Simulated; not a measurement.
# ZnO: properties of a relaxed candidate

This session takes a relaxed cell of ZnO and sets out to get its elastic tensor and get the carriers' masses.

Computed with an electronic-structure code (DFT PBE, scalar-relativistic, plane waves, PAW, unless a step's input says otherwise).

1 further run of the same task is left out (set aside as unsound or not needed).

## (1) The system as given

The structure is cubic, space group I-43m (No. 217). The conventional cell has a = 6.270 Å, b = 6.270 Å, c = 6.270 Å, α = 90.00°, β = 90.00°, γ = 90.00°. Zn (site symmetry 3m) is surrounded by 4 O at 1.88 to 2.05 Å. O (site symmetry 3m) has 4 Zn at 1.88 to 2.05 Å as nearest neighbours.

Coordinates:

```cif
data_structure
_symmetry_space_group_name_H-M 'I-43m'
_symmetry_Int_Tables_number 217
_cell_length_a 6.2701
_cell_length_b 6.2701
_cell_length_c 6.2701
_cell_angle_alpha 90.000
_cell_angle_beta 90.000
_cell_angle_gamma 90.000
_cell_volume 246.50
loop_
_atom_site_label
_atom_site_type_symbol
_atom_site_symmetry_multiplicity
_atom_site_Wyckoff_symbol
_atom_site_fract_x
_atom_site_fract_y
_atom_site_fract_z
_atom_site_occupancy
Zn1 Zn 8 c 0.16476 0.16476 0.16476 1
O1 O 8 c 0.33813 0.33813 0.33813 1
```

It is the end of an earlier relaxation with the same method, from a generated guess; it is a trial structure. At a tolerance of 0.02 Å it has space group I-43m (No. 217); it has 15.41 Å³/atom, an uncorrected energy of -1.32 eV/atom over the elements and, on its mesh, gap 1.34 eV.

## (2) Elastic constants, atoms relaxed

input.yaml

```yaml
crystal:
  lattice:
    - [-3.1353074765, 3.1353074765, 3.1353074765]
    - [3.1353074765, -3.1353074765, 3.1353074765]
    - [3.1353074765, 3.1353074765, -3.1353074765]
  atoms:
    - { symbol: Zn, position: [0.3296092822, 0.3296092822, 0.3296092822] }
    - { symbol: Zn, position: [0.0, 0.0, 0.6703907178] }
    - { symbol: Zn, position: [0.0, 0.6703907178, 0.0] }
    - { symbol: Zn, position: [0.6703907178, 0.0, 0.0] }
    - { symbol: O, position: [0.6762741685, 0.6762741685, 0.6762741685] }
    - { symbol: O, position: [0.0, 0.0, 0.3237258315] }
    - { symbol: O, position: [0.0, 0.3237258315, 0.0] }
    - { symbol: O, position: [0.3237258315, 0.0, 0.0] }
basis:
  ecutwfc: 420
kpoints:
  mp_grid: { grid: [6, 6, 6] }
hamiltonian:
  xc: pbe
scf:
  occupations: { method: fixed }
output:
  forces: true
  stress: true
  eigenvalues: true
  polarization: {}
elastic:
  mode: relaxed_ion
  stencil: two_point
```

Command:

```sh
dft run input.yaml --threads 1 --pin off --max-ram 2560MiB --backend cpu --events-out ev --progress --plain --runs-dir out
```

The log of the run:

```text
Warning: RAYON_NUM_THREADS=1 ignored (pool sized by the plan → 1); use --threads N
Engine: dft, aarch64-unknown-linux-gnu
Pseudopotentials: kind: paw
Pseudopotential: Zn, paw, valence charge 12, recommended cutoff 420 eV (normal), Zn.paw
Pseudopotential: O, paw, valence charge 6, recommended cutoff 420 eV (normal), O.paw
Functional definition: PBE
  parameter kappa = 0.804
  parameter beta = 0.06672455060314922
  exchange = pbe_x(kappa = kappa, mu = beta*pi^2/3)
  correlation = pbe_c(beta = beta)
Crystal: 8 atoms, lattice volume = 123.282 Å³
Basis set: ecut = 420 eV, 2347 PW (Γ), exchange–correlation on 80×80×80 points (8 copies of the dense FFT grid, shifted against one another)
Bands: 44, of which v1, the nominal top of the filled ones, is band 36 counted from 1 (35 counted from 0)
Symmetry: 24 space group operations
Space group: I-43m (ITA 217), of the structure as read, at distance tolerance 5.0e-5 Å
k-points: 16 of 216 (time reversal used)
Non-local potential: Zn, projectors of the file, l = 0: 2, l = 1: 2, l = 2: 3, l = 3: 1
Non-local potential: O, projectors of the file, l = 0: 2, l = 1: 2, l = 2: 1
PAW form: soft (Blöchl's): semilocal exchange-correlation on the pseudo side does not see the compensation charge
PAW one-centre angular grid: Zn, 590 points (default); XC on 64 Gauss nodes
PAW one-centre angular grid: O, 110 points (default); XC on 64 Gauss nodes
Initial density: superposition of atomic densities (neutral atoms: chi_scale 0, normalization atom), corrected by the library's trained network
Initial wavefunctions: pseudopotential atomic-orbital guess
Functional: x = pbe(κ = 0.804, μ = 0.2195149727645171), c = pbe(β = 0.06672455060314922)
SCF iter   1: F=—  HF=-15546.518879 eV  |F-HF|=—  |Δ(HF+E_count)|=         —  Δρ=1.92e-3  dr2=2.92e-3  ethr=1.77e-3  ⟨swp⟩=5.2  Hψ=2592  notcnv=0  defer=83
preconditioner: auto → Resta (q_TF=auto, 2.494 Å⁻¹)  ε∞=6.6  [insulator: Δε(μ)=1.360 eV  Ē_g=11.951 eV  n_scr=42 (ndim 8)  ℏωp=28.4 eV  f_vac=0.231  ε∞_Penn≈6.6]
SCF iter   2: F=—  HF=-15546.520072 eV  |F-HF|=—  |Δ(HF+E_count)|=   1.19e-3  Δρ=9.81e-4  dr2=5.54e-4  ethr=4.06e-6  ⟨swp⟩=2.2  Hψ=1445  notcnv=0  defer=89
SCF iter   3: F=—  HF=-15546.520452 eV  |F-HF|=—  |Δ(HF+E_count)|=   3.79e-4  Δρ=4.15e-4  dr2=1.69e-4  ethr=7.69e-7  ⟨swp⟩=2.1  Hψ=1258  notcnv=0  defer=89
SCF iter   4: F=—  HF=-15546.520642 eV  |F-HF|=—  |Δ(HF+E_count)|=   1.90e-4  Δρ=8.72e-5  dr2=1.35e-5  ethr=2.35e-7  ⟨swp⟩=2.0  Hψ=1274  notcnv=0  defer=89
SCF iter   5: F=—  HF=-15546.520629 eV  |F-HF|=—  |Δ(HF+E_count)|=   1.25e-5  Δρ=9.31e-5  dr2=5.71e-6  ethr=1.87e-8  ⟨swp⟩=2.0  Hψ=1171  notcnv=0  defer=47
SCF iter   6: F=—  HF=-15546.520630 eV  |F-HF|=—  |Δ(HF+E_count)|=   7.08e-7  Δρ=2.42e-5  dr2=5.78e-7  ethr=7.94e-9  ⟨swp⟩=2.0  Hψ=1171  notcnv=0  defer=45
SCF iter   7: F=—  HF=-15546.520630 eV  |F-HF|=—  |Δ(HF+E_count)|=   2.60e-7  Δρ=6.19e-6  dr2=7.24e-8  ethr=8.03e-10  ⟨swp⟩=2.0  Hψ=1235  notcnv=0  defer=45
SCF iter   8: F=—  HF=-15546.520630 eV  |F-HF|=—  |Δ(HF+E_count)|=   1.65e-7  Δρ=1.88e-6  dr2=6.92e-9  ethr=1.01e-10  ⟨swp⟩=2.1  Hψ=1161  notcnv=0  defer=45
SCF iter   9: F=—  HF=-15546.520630 eV  |F-HF|=—  |Δ(HF+E_count)|=   2.94e-8  Δρ=5.15e-7  dr2=2.79e-10  ethr=9.61e-12  ⟨swp⟩=2.0  Hψ=1224  notcnv=0  defer=45
SCF iter  10: F=—  HF=-15546.520630 eV  |F-HF|=—  |Δ(HF+E_count)|=   1.13e-9  Δρ=9.78e-8  dr2=9.57e-12  ethr=3.88e-13 (applied; sched 1.00e-12)  ⟨swp⟩=2.0  Hψ=1235  notcnv=0  defer=45
SCF iter  11: F=—  HF=-15546.520630 eV  |F-HF|=—  |Δ(HF+E_count)|=  6.18e-11  Δρ=2.05e-8  dr2=4.16e-13  ethr=1.33e-14 (applied; sched 1.00e-12)  ⟨swp⟩=2.1  Hψ=1237  notcnv=0  defer=45
SCF iter  12: F=-15546.520630 eV  HF=-15546.520630 eV  |F-HF|=3.64e-12  |Δ(HF+E_count)|=  3.64e-12  Δρ=6.00e-9  dr2=4.29e-14  ethr=1.00e-12  ⟨swp⟩=10.1  Hψ=3366  notcnv=0
SCF 1 converged in 12 iterations: F = -15546.520630 eV  dr2 = 4.29e-14
relax step   1: F+E_penalty+E_count = -15546.52063034 eV  Δ(F+E_penalty+E_count) = +0.000e0 eV  max|allowed force component| = 1.562e-4 eV/Å  Δτ_max = 0.0000 Å  (12 SCF iters, accepted)
Initial density: handed on by an earlier stage of this run
Initial wavefunctions: pseudopotential atomic-orbital guess (no wavefunctions were taken with the density)
iter 1 solved again at ethr=1.47e-7 eV; its pass at ethr=3.10e-3 eV (dr2=1.06e-4 eV) is discarded
SCF iter   1: F=—  HF=-15546.520653 eV  |F-HF|=—  |Δ(HF+E_count)|=         —  Δρ=9.30e-5  dr2=3.90e-6  ethr=1.47e-7  ⟨swp⟩=3.1  Hψ=4168  notcnv=0  defer=90
preconditioner: auto → Resta (q_TF=auto, 2.494 Å⁻¹)  ε∞=6.7  [insulator: Δε(μ)=1.337 eV  Ē_g=11.932 eV  n_scr=42 (ndim 8)  ℏωp=28.4 eV  f_vac=0.234  ε∞_Penn≈6.7]
SCF iter   2: F=—  HF=-15546.520631 eV  |F-HF|=—  |Δ(HF+E_count)|=   2.20e-5  Δρ=4.32e-5  dr2=8.25e-7  ethr=5.42e-9  ⟨swp⟩=2.3  Hψ=1165  notcnv=0  defer=74
SCF iter   3: F=—  HF=-15546.520630 eV  |F-HF|=—  |Δ(HF+E_count)|=   3.93e-7  Δρ=2.21e-6  dr2=2.89e-9  ethr=1.15e-9  ⟨swp⟩=2.0  Hψ=1152  notcnv=0  defer=74
SCF iter   4: F=—  HF=-15546.520630 eV  |F-HF|=—  |Δ(HF+E_count)|=   1.13e-8  Δρ=9.89e-7  dr2=7.19e-10  ethr=4.02e-12  ⟨swp⟩=2.0  Hψ=1234  notcnv=0  defer=74
SCF iter   5: F=—  HF=-15546.520630 eV  |F-HF|=—  |Δ(HF+E_count)|=  3.78e-10  Δρ=4.37e-7  dr2=1.26e-10  ethr=9.98e-13 (applied; sched 1.00e-12)  ⟨swp⟩=2.0  Hψ=1170  notcnv=0  defer=74
SCF iter   6: F=—  HF=-15546.520630 eV  |F-HF|=—  |Δ(HF+E_count)|=  7.09e-11  Δρ=1.22e-7  dr2=1.13e-11  ethr=1.75e-13 (applied; sched 1.00e-12)  ⟨swp⟩=2.0  Hψ=1170  notcnv=0  defer=74
SCF iter   7: F=—  HF=-15546.520630 eV  |F-HF|=—  |Δ(HF+E_count)|=  1.46e-11  Δρ=3.46e-8  dr2=1.71e-12  ethr=1.56e-14 (applied; sched 1.00e-12)  ⟨swp⟩=2.0  Hψ=1170  notcnv=0  defer=74
SCF iter   8: F=—  HF=-15546.520630 eV  |F-HF|=—  |Δ(HF+E_count)|=  7.28e-12  Δρ=1.76e-8  dr2=3.34e-13  ethr=2.37e-15 (applied; sched 1.00e-12)  ⟨swp⟩=2.0  Hψ=1199  notcnv=0  defer=74
SCF iter   9: F=-15546.520630 eV  HF=-15546.520630 eV  |F-HF|=0.00e0  |Δ(HF+E_count)|=  1.82e-12  Δρ=3.40e-9  dr2=2.44e-14  ethr=1.00e-12  ⟨swp⟩=4.0  Hψ=2435  notcnv=0
SCF 2 converged in 9 iterations: F = -15546.520630 eV  dr2 = 2.44e-14
relax step   2: F+E_penalty+E_count = -15546.52063035 eV  Δ(F+E_penalty+E_count) = -8.953e-9 eV  max|allowed force component| = 4.509e-5 eV/Å  Δτ_max = 0.0000 Å  (9 SCF iters, accepted)
iter 1 solved again at ethr=1.41e-7 eV; its pass at ethr=3.10e-3 eV (dr2=1.01e-4 eV) is discarded
SCF iter   1: F=—  HF=-15546.520651 eV  |F-HF|=—  |Δ(HF+E_count)|=         —  Δρ=7.71e-7  dr2=6.61e-10  ethr=1.41e-7  ⟨swp⟩=3.2  Hψ=4175  notcnv=0  defer=90
eigensolver tolerance schedule: the retry pair's looser diagonalisation over-reported the residual by 153543.20 of it (diagonalisation noise at an unbounded share of the residual, at the tolerance the schedule requests for it); recorded, not acted on — ethr = c·dr2/N_el stays at c = 1.0e-1
SCF iter   2: F=—  HF=-15546.520630 eV  |F-HF|=—  |Δ(HF+E_count)|=   2.09e-5  Δρ=8.00e-7  dr2=6.00e-10  ethr=9.18e-13 (applied; sched 1.00e-12)  ⟨swp⟩=3.9  Hψ=2102  notcnv=0  defer=74
SCF iter   3: F=—  HF=-15546.520630 eV  |F-HF|=—  |Δ(HF+E_count)|=  1.71e-10  Δρ=3.53e-7  dr2=1.31e-10  ethr=8.33e-13 (applied; sched 1.00e-12)  ⟨swp⟩=2.7  Hψ=1250  notcnv=0  defer=74
SCF iter   4: F=—  HF=-15546.520630 eV  |F-HF|=—  |Δ(HF+E_count)|=  4.00e-11  Δρ=1.60e-7  dr2=2.83e-11  ethr=1.81e-13 (applied; sched 1.00e-12)  ⟨swp⟩=2.6  Hψ=1251  notcnv=0  defer=74
SCF iter   5: F=—  HF=-15546.520630 eV  |F-HF|=—  |Δ(HF+E_count)|=    0.00e0  Δρ=1.23e-7  dr2=1.72e-11  ethr=3.93e-14 (applied; sched 1.00e-12)  ⟨swp⟩=1.0  Hψ=658  notcnv=0  defer=74
SCF iter   6: F=—  HF=-15546.520630 eV  |F-HF|=—  |Δ(HF+E_count)|=  3.64e-12  Δρ=8.03e-8  dr2=7.24e-12  ethr=2.39e-14 (applied; sched 1.00e-12)  ⟨swp⟩=1.0  Hψ=658  notcnv=0  defer=74
SCF iter   7: F=—  HF=-15546.520630 eV  |F-HF|=—  |Δ(HF+E_count)|=  3.64e-12  Δρ=6.87e-8  dr2=5.27e-12  ethr=1.01e-14 (applied; sched 1.00e-12)  ⟨swp⟩=1.0  Hψ=658  notcnv=0  defer=74
SCF iter   8: F=—  HF=-15546.520630 eV  |F-HF|=—  |Δ(HF+E_count)|=  3.64e-12  Δρ=4.57e-8  dr2=2.32e-12  ethr=7.32e-15 (applied; sched 1.00e-12)  ⟨swp⟩=1.0  Hψ=658  notcnv=0  defer=74
SCF iter   9: F=—  HF=-15546.520630 eV  |F-HF|=—  |Δ(HF+E_count)|=  1.82e-12  Δρ=2.97e-8  dr2=9.72e-13  ethr=3.22e-15 (applied; sched 1.00e-12)  ⟨swp⟩=1.0  Hψ=658  notcnv=0  defer=74
SCF iter  10: F=-15546.520630 eV  HF=-15546.520630 eV  |F-HF|=3.64e-12  |Δ(HF+E_count)|=  5.46e-12  Δρ=8.45e-10  dr2=1.05e-15  ethr=1.00e-12  ⟨swp⟩=8.8  Hψ=3991  notcnv=0
SCF 3 converged in 10 iterations: F = -15546.520630 eV  dr2 = 1.05e-15
Crystal: 8 atoms, lattice volume = 123.036 Å³
Symmetry: 8 space group operations
k-points: 30 of 216 (time reversal used)
iter 1 solved again at ethr=1.74e-5 eV; its pass at ethr=3.10e-3 eV (dr2=1.25e-2 eV) is discarded
SCF iter   1: F=—  HF=-15546.525411 eV  |F-HF|=—  |Δ(HF+E_count)|=         —  Δρ=5.34e-3  dr2=1.34e-2  ethr=1.74e-5  ⟨swp⟩=2.1  Hψ=6910  notcnv=0  defer=175
preconditioner: auto → Resta (q_TF=auto, 2.495 Å⁻¹)  ε∞=6.7  [insulator: Δε(μ)=1.292 eV  Ē_g=11.891 eV  n_scr=42 (ndim 8)  ℏωp=28.4 eV  f_vac=0.234  ε∞_Penn≈6.7]
SCF iter   2: F=—  HF=-15546.521060 eV  |F-HF|=—  |Δ(HF+E_count)|=   4.35e-3  Δρ=1.60e-3  dr2=9.58e-4  ethr=1.74e-5  ⟨swp⟩=2.0  Hψ=2257  notcnv=0  defer=173
SCF iter   3: F=—  HF=-15546.520489 eV  |F-HF|=—  |Δ(HF+E_count)|=   5.71e-4  Δρ=9.81e-4  dr2=4.49e-4  ethr=1.33e-6  ⟨swp⟩=2.0  Hψ=2252  notcnv=0  defer=176
SCF iter   4: F=—  HF=-15546.520388 eV  |F-HF|=—  |Δ(HF+E_count)|=   1.01e-4  Δρ=2.84e-4  dr2=6.96e-5  ethr=6.24e-7  ⟨swp⟩=2.0  Hψ=2235  notcnv=0  defer=154
SCF iter   5: F=—  HF=-15546.520370 eV  |F-HF|=—  |Δ(HF+E_count)|=   1.76e-5  Δρ=1.11e-4  dr2=1.43e-5  ethr=9.67e-8  ⟨swp⟩=2.0  Hψ=2190  notcnv=0  defer=90
SCF iter   6: F=—  HF=-15546.520374 eV  |F-HF|=—  |Δ(HF+E_count)|=   3.65e-6  Δρ=2.05e-5  dr2=1.39e-6  ethr=1.99e-8  ⟨swp⟩=2.3  Hψ=2319  notcnv=0  defer=90
SCF iter   7: F=—  HF=-15546.520375 eV  |F-HF|=—  |Δ(HF+E_count)|=   8.60e-7  Δρ=8.01e-6  dr2=2.40e-7  ethr=1.93e-9  ⟨swp⟩=2.6  Hψ=2167  notcnv=0  defer=90
SCF iter   8: F=—  HF=-15546.520375 eV  |F-HF|=—  |Δ(HF+E_count)|=   2.01e-7  Δρ=2.31e-6  dr2=9.65e-9  ethr=3.34e-10  ⟨swp⟩=2.0  Hψ=2031  notcnv=0  defer=90
SCF iter   9: F=—  HF=-15546.520375 eV  |F-HF|=—  |Δ(HF+E_count)|=   2.15e-8  Δρ=5.64e-7  dr2=5.64e-10  ethr=1.34e-11  ⟨swp⟩=2.0  Hψ=2154  notcnv=0  defer=90
SCF iter  10: F=—  HF=-15546.520375 eV  |F-HF|=—  |Δ(HF+E_count)|=   1.80e-9  Δρ=1.41e-7  dr2=3.89e-11  ethr=7.83e-13 (applied; sched 1.00e-12)  ⟨swp⟩=2.0  Hψ=2266  notcnv=0  defer=90
SCF iter  11: F=—  HF=-15546.520375 eV  |F-HF|=—  |Δ(HF+E_count)|=  1.13e-10  Δρ=6.48e-8  dr2=5.93e-12  ethr=5.40e-14 (applied; sched 1.00e-12)  ⟨swp⟩=2.0  Hψ=2229  notcnv=0  defer=90
SCF iter  12: F=—  HF=-15546.520375 eV  |F-HF|=—  |Δ(HF+E_count)|=  7.28e-12  Δρ=2.76e-8  dr2=5.94e-13  ethr=8.24e-15 (applied; sched 1.00e-12)  ⟨swp⟩=2.0  Hψ=2295  notcnv=0  defer=90
SCF iter  13: F=—  HF=-15546.520375 eV  |F-HF|=—  |Δ(HF+E_count)|=    0.00e0  Δρ=1.10e-8  dr2=1.17e-13  ethr=1.00e-12  ⟨swp⟩=5.0  Hψ=5245  notcnv=0
SCF iter  14: F=-15546.520375 eV  HF=-15546.520375 eV  |F-HF|=0.00e0  |Δ(HF+E_count)|=  1.82e-12  Δρ=4.41e-9  dr2=2.66e-14  ethr=1.00e-12  ⟨swp⟩=4.0  Hψ=4560  notcnv=0
SCF 4 converged in 14 iterations: F = -15546.520375 eV  dr2 = 2.66e-14
relax step   1: F+E_penalty+E_count = -15546.52037474 eV  Δ(F+E_penalty+E_count) = +0.000e0 eV  max|allowed force component| = 1.275e-2 eV/Å  Δτ_max = 0.0000 Å  (14 SCF iters, accepted)
[... from here on, the SCF cycles and remarks between the steps are left out ...]
relax step   2: F+E_penalty+E_count = -15546.52040758 eV  Δ(F+E_penalty+E_count) = -3.284e-5 eV  max|allowed force component| = 9.573e-3 eV/Å  Δτ_max = 0.0007 Å  (10 SCF iters, accepted)
relax step   3: F+E_penalty+E_count = -15546.52046290 eV  Δ(F+E_penalty+E_count) = -5.532e-5 eV  max|allowed force component| = 1.520e-3 eV/Å  Δτ_max = 0.0015 Å  (11 SCF iters, accepted)
relax step   4: F+E_penalty+E_count = -15546.52046414 eV  Δ(F+E_penalty+E_count) = -1.238e-6 eV  max|allowed force component| = 1.435e-3 eV/Å  Δτ_max = 0.0011 Å  (11 SCF iters, accepted)
relax step   5: F+E_penalty+E_count = -15546.52046590 eV  Δ(F+E_penalty+E_count) = -1.763e-6 eV  max|allowed force component| = 3.725e-5 eV/Å  Δτ_max = 0.0004 Å  (10 SCF iters, accepted)
relax step   1: F+E_penalty+E_count = -15546.52036953 eV  Δ(F+E_penalty+E_count) = +0.000e0 eV  max|allowed force component| = 1.225e-2 eV/Å  Δτ_max = 0.0000 Å  (14 SCF iters, accepted)
relax step   2: F+E_penalty+E_count = -15546.52040063 eV  Δ(F+E_penalty+E_count) = -3.110e-5 eV  max|allowed force component| = 9.189e-3 eV/Å  Δτ_max = 0.0007 Å  (10 SCF iters, accepted)
relax step   3: F+E_penalty+E_count = -15546.52045298 eV  Δ(F+E_penalty+E_count) = -5.235e-5 eV  max|allowed force component| = 1.512e-3 eV/Å  Δτ_max = 0.0015 Å  (11 SCF iters, accepted)
relax step   4: F+E_penalty+E_count = -15546.52045363 eV  Δ(F+E_penalty+E_count) = -6.523e-7 eV  max|allowed force component| = 1.693e-3 eV/Å  Δτ_max = 0.0011 Å  (11 SCF iters, accepted)
relax step   5: F+E_penalty+E_count = -15546.52045591 eV  Δ(F+E_penalty+E_count) = -2.281e-6 eV  max|allowed force component| = 1.104e-5 eV/Å  Δτ_max = 0.0005 Å  (10 SCF iters, accepted)
relax step   1: F+E_penalty+E_count = -15546.52061576 eV  Δ(F+E_penalty+E_count) = +0.000e0 eV  max|allowed force component| = 7.555e-3 eV/Å  Δτ_max = 0.0000 Å  (13 SCF iters, accepted)
relax step   2: F+E_penalty+E_count = -15546.52062746 eV  Δ(F+E_penalty+E_count) = -1.170e-5 eV  max|allowed force component| = 5.066e-3 eV/Å  Δτ_max = 0.0002 Å  (10 SCF iters, accepted)
relax step   3: F+E_penalty+E_count = -15546.52063601 eV  Δ(F+E_penalty+E_count) = -8.551e-6 eV  max|allowed force component| = 1.349e-3 eV/Å  Δτ_max = 0.0003 Å  (10 SCF iters, accepted)
relax step   4: F+E_penalty+E_count = -15546.52063671 eV  Δ(F+E_penalty+E_count) = -7.002e-7 eV  max|allowed force component| = 9.736e-5 eV/Å  Δτ_max = 0.0001 Å  (10 SCF iters, accepted)
relax step   5: F+E_penalty+E_count = -15546.52063671 eV  Δ(F+E_penalty+E_count) = -1.150e-9 eV  max|allowed force component| = 7.943e-5 eV/Å  Δτ_max = 0.0000 Å  (8 SCF iters, accepted)
relax step   6: F+E_penalty+E_count = -15546.52063671 eV  Δ(F+E_penalty+E_count) = -2.081e-9 eV  max|allowed force component| = 1.750e-6 eV/Å  Δτ_max = 0.0000 Å  (7 SCF iters, accepted)
relax step   1: F+E_penalty+E_count = -15546.52061576 eV  Δ(F+E_penalty+E_count) = +0.000e0 eV  max|allowed force component| = 7.555e-3 eV/Å  Δτ_max = 0.0000 Å  (13 SCF iters, accepted)
relax step   2: F+E_penalty+E_count = -15546.52062746 eV  Δ(F+E_penalty+E_count) = -1.170e-5 eV  max|allowed force component| = 5.066e-3 eV/Å  Δτ_max = 0.0002 Å  (10 SCF iters, accepted)
relax step   3: F+E_penalty+E_count = -15546.52063601 eV  Δ(F+E_penalty+E_count) = -8.551e-6 eV  max|allowed force component| = 1.349e-3 eV/Å  Δτ_max = 0.0003 Å  (10 SCF iters, accepted)
relax step   4: F+E_penalty+E_count = -15546.52063671 eV  Δ(F+E_penalty+E_count) = -7.002e-7 eV  max|allowed force component| = 9.736e-5 eV/Å  Δτ_max = 0.0001 Å  (10 SCF iters, accepted)
relax step   5: F+E_penalty+E_count = -15546.52063671 eV  Δ(F+E_penalty+E_count) = -1.155e-9 eV  max|allowed force component| = 7.942e-5 eV/Å  Δτ_max = 0.0000 Å  (8 SCF iters, accepted)
SCF iter   1: F=—  HF=-15546.520656 eV  |F-HF|=—  |Δ(HF+E_count)|=         —  Δρ=1.25e-6  dr2=8.18e-10  ethr=1.17e-11  ⟨swp⟩=5.0  Hψ=8508  notcnv=0  defer=157
SCF iter   2: F=—  HF=-15546.520637 eV  |F-HF|=—  |Δ(HF+E_count)|=   1.92e-5  Δρ=6.07e-7  dr2=2.01e-10  ethr=1.14e-12  ⟨swp⟩=2.0  Hψ=3821  notcnv=0  defer=157
SCF iter   3: F=—  HF=-15546.520637 eV  |F-HF|=—  |Δ(HF+E_count)|=  2.55e-11  Δρ=2.58e-7  dr2=5.45e-11  ethr=2.79e-13 (applied; sched 1.00e-12)  ⟨swp⟩=2.0  Hψ=3351  notcnv=0  defer=157
SCF iter   4: F=—  HF=-15546.520637 eV  |F-HF|=—  |Δ(HF+E_count)|=  3.09e-11  Δρ=6.25e-8  dr2=9.35e-12  ethr=7.56e-14 (applied; sched 1.00e-12)  ⟨swp⟩=2.0  Hψ=3353  notcnv=0  defer=157
SCF iter   5: F=—  HF=-15546.520637 eV  |F-HF|=—  |Δ(HF+E_count)|=  3.64e-12  Δρ=5.27e-8  dr2=3.74e-12  ethr=1.30e-14 (applied; sched 1.00e-12)  ⟨swp⟩=2.2  Hψ=3499  notcnv=0  defer=157
SCF iter   6: F=—  HF=-15546.520637 eV  |F-HF|=—  |Δ(HF+E_count)|=  1.82e-12  Δρ=2.06e-8  dr2=4.27e-13  ethr=5.19e-15 (applied; sched 1.00e-12)  ⟨swp⟩=2.1  Hψ=3403  notcnv=0  defer=157
SCF iter   7: F=-15546.520637 eV  HF=-15546.520637 eV  |F-HF|=1.82e-12  |Δ(HF+E_count)|=  1.82e-12  Δρ=7.59e-9  dr2=6.38e-14  ethr=1.00e-12  ⟨swp⟩=4.1  Hψ=7119  notcnv=0
SCF 28 converged in 7 iterations: F = -15546.520637 eV  dr2 = 6.38e-14
relax step   6: F+E_penalty+E_count = -15546.52063671 eV  Δ(F+E_penalty+E_count) = -2.074e-9 eV  max|allowed force component| = 1.750e-6 eV/Å  Δτ_max = 0.0000 Å  (7 SCF iters, accepted)
iter 1 solved again at ethr=1.00e-12 eV; its pass at ethr=3.10e-3 eV (dr2=5.69e-12 eV) is discarded
SCF iter   1: F=—  HF=-15546.520656 eV  |F-HF|=—  |Δ(HF+E_count)|=         —  Δρ=1.15e-7  dr2=5.77e-12  ethr=1.00e-12  ⟨swp⟩=2.5  Hψ=7551  notcnv=0  defer=140
SCF iter   2: F=—  HF=-15546.520637 eV  |F-HF|=—  |Δ(HF+E_count)|=   1.92e-5  Δρ=1.10e-7  dr2=6.47e-12  ethr=8.01e-15 (applied; sched 1.00e-12)  ⟨swp⟩=3.1  Hψ=4851  notcnv=0  defer=140
Step cancelled. What follows is not a result of the run: it is the report of the last solve that finished, which converged after 7 SCF iterations.
Free energy (F): -15546.520637 eV
Harris-Foulkes:  -15546.520637 eV  (|F-HF|=1.82e-12)
Internal energy: -15546.520637 eV  (E = F + TS)
E sigma→0 (E₀):  -15546.520637 eV
Fermi energy:    4.042777 eV
--- Per-component energies (eV) ---
  E_band       = -71.313614
  E_kinetic    = 1219.446842
  E_local      = -10024.347663  (includes V_loc(G=0)·N_el)
  E_nonlocal   = 2668.650740
  E_hartree    = 4199.404042
  E_xc         = -838.154677
  E_vxc        = -577.107745  (∫ρ·V_xc dr)
  E_paw        = -7959.541865  (= ΣΔE_a)
  E_vpaw       = -1756.771951  (= ΣTr[D̂ρ^β])
  E_aug_tail   = 0.008091  (compensation charges beyond the density's cutoff)
  E_ewald      = -4811.986147
  E_smearing   = -0.000000  (= −TS)
  E_closure    = 0.000000  (closes the sum)
  Σ components = -15546.520637   (vs F -15546.520637, Δ=0.00e0)
--- Forces (eV/Å), atoms counted from 1 ---
  atom   1  Zn    -0.00000165    -0.00000021    -0.00000021
  atom   2  Zn     0.00000154     0.00000008    -0.00000008
  atom   3  Zn     0.00000154    -0.00000008     0.00000008
  atom   4  Zn    -0.00000165     0.00000021     0.00000021
  atom   5  O      0.00000174     0.00000068     0.00000068
  atom   6  O     -0.00000169    -0.00000062     0.00000062
  atom   7  O     -0.00000169     0.00000062    -0.00000062
  atom   8  O      0.00000174    -0.00000068    -0.00000068
  max |Σ_I F_I| component: 1.18e-7 eV/Å
End of that report.
Error: SIGTERM received: cancelled by the caller after 2 completed SCF iterations
```

It took 10 min on 1 thread of Arm Neoverse V2, shared host.

Time ran out before the run ended; nothing from it is used below.

[end of part 1 of 2]
